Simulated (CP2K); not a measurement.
# B2SiNH5 (SMILES B1NB[SiH2]1), step by step

Aim: a structure relaxation (singlet B2SiNH5, GFN2-xTB), then energy and gradient (doublet [B2SiNH5]−, GFN2-xTB), then a geometry optimisation (doublet [B2SiNH5]−, GFN2-xTB), then energy and gradient (singlet B2SiNH5, GFN2-xTB) of B2H5NSi. 

The results are computed with CP2K 2026.2.

5 further runs of the same task are left out: 1 that didn't finish, 4 set aside as unsound or not needed.

### Step 1. The structure to begin with

The species is B2SiNH5 (9 atoms), meant as a singlet with charge 0. SMILES: `B1NB[SiH2]1`. The coordinates come from a GFN2-xTB relaxation. The run starts from this shape.

Bond lengths: B1–N2 1.420 Å, N2–B3 1.420 Å, B1–Si4 1.974 Å, B3–Si4 1.975 Å, B1–H5 1.173 Å, N2–H6 1.014 Å, B3–H7 1.173 Å, Si4–H8 1.476 Å, Si4–H9 1.475 Å. Some angles: B1–N2–B3 103.6°, N2–B1–Si4 92.5°, N2–B3–Si4 92.5°, B1–Si4–B3 68.8°, B1–N2–H6 127.5°, B3–N2–H6 127.5°, N2–B1–H5 122.1°, Si4–B1–H5 144.7°, N2–B3–H7 122.1°, Si4–B3–H7 144.8°.

### Step 2. A geometry optimisation at GFN2-xTB (run 1)

qs.inp

```
&GLOBAL
   PROJECT qs
   RUN_TYPE GEO_OPT
   PRINT_LEVEL LOW
&END
! ionic moves
&MOTION
   &GEO_OPT
      OPTIMIZER BFGS
      MAX_ITER 100
      MAX_FORCE 4.5E-04
      RMS_FORCE 3.0E-04
   &END
   &PRINT
      &TRAJECTORY
         &EACH
            GEO_OPT 1
         &END
      &END
      &FORCES ON
         &EACH
            GEO_OPT 1
         &END
      &END
      &RESTART OFF
      &END
      &RESTART_HISTORY OFF
      &END
   &END
&END
&FORCE_EVAL
   METHOD Quickstep
   &DFT
      CHARGE 0
      MULTIPLICITY 1
      ! Quickstep
      &QS
         METHOD XTB
         EPS_DEFAULT 1.0E-10
         &XTB
            GFN_TYPE TBLITE
            &TBLITE
               METHOD GFN2
            &END
            CHECK_ATOMIC_CHARGES F
         &END
      &END
      &POISSON
         PERIODIC NONE
         POISSON_SOLVER ANALYTIC
      &END
      &SCF
         SCF_GUESS ATOMIC
         EPS_SCF 1.0E-06
         MAX_SCF 150
         ADDED_MOS 8
         &DIAGONALIZATION
            ALGORITHM STANDARD
         &END
         &MIXING
            METHOD DIRECT_P_MIXING
            ALPHA 0.4
         &END
         &SMEAR ON
            METHOD FERMI_DIRAC
            ELECTRONIC_TEMPERATURE [K] 300
         &END
      &END
      &PRINT
         &MOMENTS
            PERIODIC F
            REFERENCE COM
            MAX_MOMENT 1
         &END
         &MULLIKEN OFF
         &END
         &HIRSHFELD OFF
         &END
      &END
   &END
   ! structure
   &SUBSYS
      &CELL
         ABC [angstrom] 19.8 20.3 19
         PERIODIC NONE
      &END
      &COORD
         UNIT bohr
         B     -1.5383882     1.2886987    -0.9256823
         N      0.9997218     2.0089678    -0.4345047
         B      2.1660419    -0.2802842     0.3408121
         Si    -1.1216847    -1.9786566     0.8246387
         H     -2.8698893     2.4838749    -2.2347145
         H      1.8603220     3.6511398    -0.9186715
         H      4.3595982    -0.5779538     0.2401653
         H     -1.7681978    -4.4364911    -0.3257699
         H     -2.0875049    -2.1592767     3.4337458
      &END
      &TOPOLOGY
         &CENTER_COORDINATES
         &END
      &END
   &END
&END
```

Command:

```
$ OMP_NUM_THREADS=1 cp2k.psmp qs.inp > qs.out
```

What it wrote:

```text
CP2K| version string:                                       CP2K version 2026.2
[...]
 GLOBAL| Method name                                                        CP2K
[...]
 GLOBAL| Run type                                                        GEO_OPT
[...]
                             - Atoms:                                          9
[...]
                             - Spherical basis functions:                     26
[...]
 Number of electrons:                                                         20
[...]
  *** SCF run converged in    15 steps ***
[...]
 ENERGY| Total FORCE_EVAL ( QS ) energy [hartree]             -9.653129938658264
[...]
 OPT| Step number                                                              0
[...]
 OPT| Total energy [hartree]                                       -9.6531299387
[...]
 OPT| Step number                                                              1
[...]
 OPT| Total energy [hartree]                                       -9.6531309912
[...]
 ***                    GEOMETRY OPTIMIZATION COMPLETED                      ***
[...]
  *** SCF run converged in     1 steps ***
[...]
  Fermi energy:                                                -0.26854433633991
[...]
 TB_DIPOLE| Moment [Debye]          0.09961040       0.24104694       0.00737901
 TB_DIPOLE| Derivative [a.u.]       0.00000000       0.00000000       0.00000000
 ENERGY| Total FORCE_EVAL ( QS ) energy [hartree]             -9.653130991206886
[...]
```

It took 0.3 s on 1 thread of Arm Neoverse V1, shared host.

### Step 3. The doublet anion: energy and forces at GFN2-xTB (run 2)

calc.inp

```
&GLOBAL
  PROJECT calc
  RUN_TYPE ENERGY_FORCE
  PRINT_LEVEL MEDIUM
&END GLOBAL

&FORCE_EVAL
  METHOD Quickstep
  &DFT
    CHARGE -1
    MULTIPLICITY 2
    UKS T
    &QS
      METHOD XTB
      EPS_DEFAULT 1.0E-10
      &XTB
        GFN_TYPE TBLITE
        &TBLITE
          METHOD GFN2
        &END TBLITE
        CHECK_ATOMIC_CHARGES F
      &END XTB
    &END QS
    &POISSON
      PERIODIC NONE
      POISSON_SOLVER ANALYTIC
    &END POISSON
    ! self-consistent field
    &SCF
      SCF_GUESS ATOMIC
      EPS_SCF 1.0E-06
      MAX_SCF 150
      ADDED_MOS 4
      &DIAGONALIZATION
        ALGORITHM STANDARD
      &END DIAGONALIZATION
      &MIXING
        METHOD DIRECT_P_MIXING
        ALPHA 0.4
      &END MIXING
      &SMEAR ON
        METHOD FERMI_DIRAC
        ELECTRONIC_TEMPERATURE [K] 300
      &END SMEAR
    &END SCF
    ! extra output
    &PRINT
      &MOMENTS
        PERIODIC F
        REFERENCE COM
        MAX_MOMENT 1
      &END MOMENTS
      &MO ON
        ENERGIES T
        OCCUPATION_NUMBERS T
        NDIGITS 6
        &EACH
          QS_SCF 0
        &END EACH
        ADD_LAST NUMERIC
      &END MO
      &HIRSHFELD OFF
      &END HIRSHFELD
    &END PRINT
  &END DFT
  &SUBSYS
    &CELL
      ABC [angstrom] 19.8 20.3 19
      PERIODIC NONE
    &END CELL
    &COORD
      UNIT bohr
      B     16.4256223    20.8621777    16.4266163
      N     18.9630936    21.5830496    16.9185555
      B     20.1290868    19.2938241    17.6932997
      Si    16.8424260    17.5944085    18.1780598
      H     15.0925604    22.0572273    15.1191091
      H     19.8240793    23.2238383    16.4333022
      H     22.3230456    18.9948373    17.5940626
      H     16.1953100    15.1369670    17.0262982
      H     15.8757026    17.4142514    20.7866604
    &END COORD
    &TOPOLOGY
      &CENTER_COORDINATES
      &END CENTER_COORDINATES
    &END TOPOLOGY
  &END SUBSYS
  &PRINT
    &FORCES ON
    &END FORCES
  &END PRINT
&END FORCE_EVAL
```

Command:

```
$ OMP_NUM_THREADS=1 cp2k.psmp -i calc.inp > calc.out 2>&1
```

What it wrote:

```text
CP2K| version string:                                       CP2K version 2026.2
[...]
 GLOBAL| Method name                                                        CP2K
[...]
 GLOBAL| Run type                                                   ENERGY_FORCE
[...]
                             - Atoms:                                          9
[...]
                             - Spherical basis functions:                     26
[...]
 Number of electrons:                                                         11
[...]
  *** SCF run converged in    17 steps ***
[...]
  Fermi energy:                                                 0.02323578340470
[...]
 TB_DIPOLE| Moment [Debye]         -0.04859666       0.14909028       0.32798005
 TB_DIPOLE| Derivative [a.u.]       0.00000000       0.00000000       0.00000000
[...]
 ENERGY| Total FORCE_EVAL ( QS ) energy [hartree]             -9.763240182673261
 FORCES| Atomic forces [hartree/bohr]
 FORCES|   Atom     x               y               z               |f|
 FORCES|      1 -1.86529586E-02 -2.55561462E-03  1.14144569E-02   2.20171264E-02
 FORCES|      2  4.04469354E-03 -2.15130933E-03 -1.41980891E-02   1.49188945E-02
 FORCES|      3  2.23660262E-03 -1.14489730E-02  1.85855267E-02   2.19431806E-02
 FORCES|      4  1.54756118E-02  2.07557231E-02 -1.94295829E-02   3.23697898E-02
 FORCES|      5 -1.02420663E-02  7.87139384E-03 -4.82852223E-03   1.37903368E-02
 FORCES|      6  2.77020929E-03  4.60574249E-03 -2.41822854E-03   5.89361966E-03
 FORCES|      7  1.33439748E-02 -2.07496274E-03  3.20982051E-03   1.38805649E-02
 FORCES|      8 -4.09400612E-03 -1.08537034E-02 -1.45234732E-03   1.16907261E-02
 FORCES|      9 -4.88206103E-03 -4.14829631E-03  9.11696606E-03   1.11427982E-02
 FORCES| Sum     6.24500451E-17  8.67361738E-18 -3.64291930E-17
 FORCES| Total atomic force                                       7.28170713E-17
[...]
```

It took 0.28 s on 1 thread of Arm Neoverse V1, shared host.

### Step 4. The doublet anion: a geometry optimisation at GFN2-xTB (run 3)

job.inp

```
&GLOBAL
 PROJECT job
 RUN_TYPE GEO_OPT
 PRINT_LEVEL LOW
&END
&FORCE_EVAL
 METHOD Quickstep
 &DFT
  CHARGE -1
  MULTIPLICITY 2
  SPIN_POLARIZED T
  ! Quickstep
  &QS
   METHOD XTB
   EPS_DEFAULT 1.0E-10
   &XTB
    GFN_TYPE TBLITE
    &TBLITE
     METHOD GFN2
    &END
    CHECK_ATOMIC_CHARGES F
   &END
  &END
  ! no periodic images
  &POISSON
   PERIODIC NONE
   POISSON_SOLVER ANALYTIC
  &END
  ! self-consistent field
  &SCF
   SCF_GUESS ATOMIC
   EPS_SCF 1.0E-06
   MAX_SCF 150
   ADDED_MOS 4
   &DIAGONALIZATION
    ALGORITHM STANDARD
   &END
   &MIXING
    METHOD DIRECT_P_MIXING
    ALPHA 0.4
   &END
   &SMEAR ON
    METHOD FERMI_DIRAC
    ELECTRONIC_TEMPERATURE [K] 300
   &END
  &END
  ! extra output
  &PRINT
   &MOMENTS
    PERIODIC F
    REFERENCE COM
    MAX_MOMENT 1
   &END
   &MULLIKEN OFF
   &END
   &HIRSHFELD OFF
   &END
  &END
 &END
 ! atoms, cell and kinds
 &SUBSYS
  &CELL
   ABC 19.8 20.3 19
   PERIODIC NONE
  &END
  &COORD
   UNIT bohr
   B     16.4256223    20.8621777    16.4266163
   N     18.9630936    21.5830496    16.9185555
   B     20.1290868    19.2938241    17.6932997
   Si    16.8424260    17.5944085    18.1780598
   H     15.0925604    22.0572273    15.1191091
   H     19.8240793    23.2238383    16.4333022
   H     22.3230456    18.9948373    17.5940626
   H     16.1953100    15.1369670    17.0262982
   H     15.8757026    17.4142514    20.7866604
  &END
  &TOPOLOGY
   &CENTER_COORDINATES
   &END
  &END
 &END
&END
&MOTION
 &GEO_OPT
  OPTIMIZER BFGS
  MAX_ITER 100
  MAX_FORCE 4.5E-04
  RMS_FORCE 3.0E-04
 &END
 &PRINT
  &TRAJECTORY
   &EACH
    GEO_OPT 1
   &END
  &END
  &FORCES ON
   &EACH
    GEO_OPT 1
   &END
  &END
  &RESTART OFF
  &END
  &RESTART_HISTORY OFF
  &END
 &END
&END
```

Command:

```
$ OMP_NUM_THREADS=1 cp2k.psmp -i job.inp -o job.out
```

What it wrote:

```text
CP2K| version string:                                       CP2K version 2026.2
[...]
 GLOBAL| Method name                                                        CP2K
[...]
 GLOBAL| Run type                                                        GEO_OPT
[...]
                             - Atoms:                                          9
[...]
                             - Spherical basis functions:                     26
[...]
 Number of electrons:                                                         11
[...]
  *** SCF run converged in    17 steps ***
[...]
 ENERGY| Total FORCE_EVAL ( QS ) energy [hartree]             -9.763240182673261
[...]
 OPT| Step number                                                              0
[...]
 OPT| Total energy [hartree]                                       -9.7632401827
[...]
 OPT| Step number                                                              8
[...]
 OPT| Total energy [hartree]                                       -9.7745719874
[...]
 OPT| Step number                                                              9
[...]
 OPT| Total energy [hartree]                                       -9.7745730597
[...]
 ***                    GEOMETRY OPTIMIZATION COMPLETED                      ***
[...]
  *** SCF run converged in     4 steps ***
[...]
  Fermi energy:                                                 0.00848707959596
[...]
 TB_DIPOLE| Moment [Debye]          0.16647667       0.30287242      -0.11732169
 TB_DIPOLE| Derivative [a.u.]       0.00000000       0.00000000       0.00000000
 ENERGY| Total FORCE_EVAL ( QS ) energy [hartree]             -9.774573059722075
[...]
```

Wall time 0.76 s (1 thread of Arm Neoverse V1, shared host).

Steps, from the record of the run:

| step | energy from the first frame kept (eV) | largest force (eV/Å) |
| --- | --- | --- |
| 1 | 0.0000 | 0.5288 |
| 2 | -0.0312 | 0.2269 |
| 3 | -0.0620 | 0.2439 |
| 4 | -0.0749 | 0.3256 |
| 5 | -0.1001 | 0.3027 |
| 6 | -0.1134 | 0.1904 |
| 7 | -0.1196 | 0.0456 |
| 8 | -0.1199 | 0.0255 |
| 9 | -0.1200 | 0.0199 |
| 10 | -0.1200 | 0.0199 |

After the run. Bond lengths: B1–N2 1.446 Å, N2–B3 1.444 Å, B1–Si4 1.956 Å, B3–Si4 1.957 Å, B1–H5 1.203 Å, N2–H6 1.023 Å, B3–H7 1.203 Å, Si4–H8 1.531 Å, Si4–H9 1.532 Å. Some angles: B1–N2–B3 107.0°, N2–B1–Si4 90.1°, N2–B3–Si4 90.1°, B1–Si4–B3 72.8°, B1–N2–H6 126.5°, B3–N2–H6 126.5°, N2–B1–H5 122.9°, Si4–B1–H5 147.1°, N2–B3–H7 122.9°, Si4–B3–H7 147.1°.

### Step 5. Energy and forces at GFN2-xTB (run 4)

run.inp

```
&GLOBAL
  PROJECT_NAME run
  RUN_TYPE ENERGY_FORCE
  PRINT_LEVEL MEDIUM
&END GLOBAL

&FORCE_EVAL
  METHOD QUICKSTEP
  &DFT
    CHARGE 0
    MULTIPLICITY 1
    # Quickstep
    &QS
      METHOD XTB
      EPS_DEFAULT 1.0E-10
      &XTB
        GFN_TYPE TBLITE
        &TBLITE
          METHOD GFN2
        &END TBLITE
        CHECK_ATOMIC_CHARGES F
      &END XTB
    &END QS
    # cluster boundary conditions
    &POISSON
      PERIODIC NONE
      POISSON_SOLVER ANALYTIC
    &END POISSON
    # SCF settings
    &SCF
      SCF_GUESS ATOMIC
      EPS_SCF 1.0E-06
      MAX_SCF 150
      ADDED_MOS 8
      &DIAGONALIZATION
        ALGORITHM STANDARD
      &END DIAGONALIZATION
      &MIXING
        METHOD DIRECT_P_MIXING
        ALPHA 0.4
      &END MIXING
      &SMEAR ON
        METHOD FERMI_DIRAC
        ELECTRONIC_TEMPERATURE [K] 300
      &END SMEAR
    &END SCF
    &PRINT
      &MOMENTS
        PERIODIC F
        REFERENCE COM
        MAX_MOMENT 1
      &END MOMENTS
      &MO ON
        ENERGIES T
        OCCUPATION_NUMBERS T
        NDIGITS 6
        &EACH
          QS_SCF 0
        &END EACH
        ADD_LAST NUMERIC
      &END MO
      &HIRSHFELD OFF
      &END HIRSHFELD
    &END PRINT
  &END DFT
  # structure
  &SUBSYS
    &CELL
      ABC [angstrom] 20 20.1 18.8
      PERIODIC NONE
    &END CELL
    &COORD
      UNIT bohr
      B     16.3416259    20.9310828    16.4652839
      N     19.0261916    21.4303352    16.5483638
      B     20.1987175    19.2971065    17.7825931
      Si    16.8868591    17.6959491    18.1692556
      H     14.8475989    22.3693004    15.5345409
      H     19.9244691    22.9992576    15.8651654
      H     22.4398647    19.1531169    18.1337533
      H     16.2539029    15.1725033    16.9034736
      H     15.7560659    17.1147865    20.7691691
    &END COORD
    &TOPOLOGY
      &CENTER_COORDINATES
      &END CENTER_COORDINATES
    &END TOPOLOGY
  &END SUBSYS
  &PRINT
    &FORCES ON
    &END FORCES
  &END PRINT
&END FORCE_EVAL
```

Command:

```
$ OMP_NUM_THREADS=1 cp2k.psmp -i run.inp -o run.out
```

What it wrote:

```text
CP2K| version string:                                       CP2K version 2026.2
[...]
 GLOBAL| Method name                                                        CP2K
[...]
 GLOBAL| Run type                                                   ENERGY_FORCE
[...]
                             - Atoms:                                          9
[...]
                             - Spherical basis functions:                     26
[...]
 Number of electrons:                                                         20
[...]
  *** SCF run converged in    15 steps ***
[...]
  Fermi energy:                                                -0.28345899586374
[...]
 TB_DIPOLE| Moment [Debye]          0.22552386       0.41194676      -0.17020186
 TB_DIPOLE| Derivative [a.u.]       0.00000000       0.00000000       0.00000000
[...]
 ENERGY| Total FORCE_EVAL ( QS ) energy [hartree]             -9.648843622339951
 FORCES| Atomic forces [hartree/bohr]
 FORCES|   Atom     x               y               z               |f|
 FORCES|      1  8.90815135E-03  1.12176863E-02 -5.01414641E-03   1.51767359E-02
 FORCES|      2 -2.04177470E-03 -2.28270234E-03  1.19678022E-03   3.28813881E-03
 FORCES|      3  5.14095760E-03  1.22045876E-02 -5.80065956E-03   1.44578371E-02
 FORCES|      4 -1.60832100E-02 -2.86664394E-02  1.26272566E-02   3.52119582E-02
 FORCES|      5  9.53215980E-03 -7.68972788E-03  5.32815394E-03   1.33560177E-02
 FORCES|      6 -2.89956848E-03 -5.06790151E-03  2.16202778E-03   6.22619363E-03
 FORCES|      7 -1.29728109E-02  1.82920410E-03 -2.46120963E-03   1.33303175E-02
 FORCES|      8  4.28602012E-03  1.26914210E-02  2.96138309E-03   1.37190351E-02
 FORCES|      9  6.13007518E-03  5.76387219E-03 -1.09995860E-02   1.38488605E-02
 FORCES| Sum    -2.87096735E-16  1.17093835E-16 -2.60208521E-17
 FORCES| Total atomic force                                       3.11147210E-16
[...]
```

Run time: 0.26 s. Hardware: 1 thread of Arm Neoverse V1, shared host.

### Step 6. Results

| quantity | value |
| --- | --- |
| run 1, GFN2-xTB: total energy at the end | -9.65313 Eh |
| run 1, GFN2-xTB: dipole moment (from atomic charges alone) | 0.26 D |
| doublet anion, run 2: total energy | -9.76324 Eh |
| doublet anion, run 2: HOMO energy (highest over α and β) | 0.40 eV |
| doublet anion, run 2: LUMO energy (lowest over α and β) | 0.87 eV |
| doublet anion, run 2: largest force on an atom | 1.665 eV/Å |
| doublet anion, run 3: total energy at the end | -9.77457 Eh |
| run 4, GFN2-xTB: total energy | -9.64884 Eh |
| run 4, GFN2-xTB: dipole moment (from atomic charges alone) | 0.50 D |
| run 4, GFN2-xTB: HOMO energy | -9.20 eV |
| run 4, GFN2-xTB: LUMO energy | -6.82 eV |
| run 4, GFN2-xTB: HOMO–LUMO gap | 2.38 eV |
| run 4, GFN2-xTB: largest force on an atom | 1.811 eV/Å |
| adiabatic electron affinity (to the doublet anion, no zero-point term) | 3.305 eV |

In words: xTB total energies overstate such differences by several eV unless an empirical shift is taken off; none is applied here. The largest force (run 4, GFN2-xTB) is 1.81 eV/Å: the shape isn't a stationary point for this species at this level. The adiabatic electron affinity (to the doublet anion, no zero-point term) is 3.30 eV (76 kcal/mol). The dipole (run 1, GFN2-xTB) comes from point charges on the atoms alone, without atomic dipoles, so it is partial. The optimisation (run 1, GFN2-xTB) took 1 steps and changed the energy by -0.000 eV. The HOMO (doublet anion, run 2) lies at positive energy, 0.40 eV: the electron is unbound at this level or held by a compact basis; values depend on the basis.
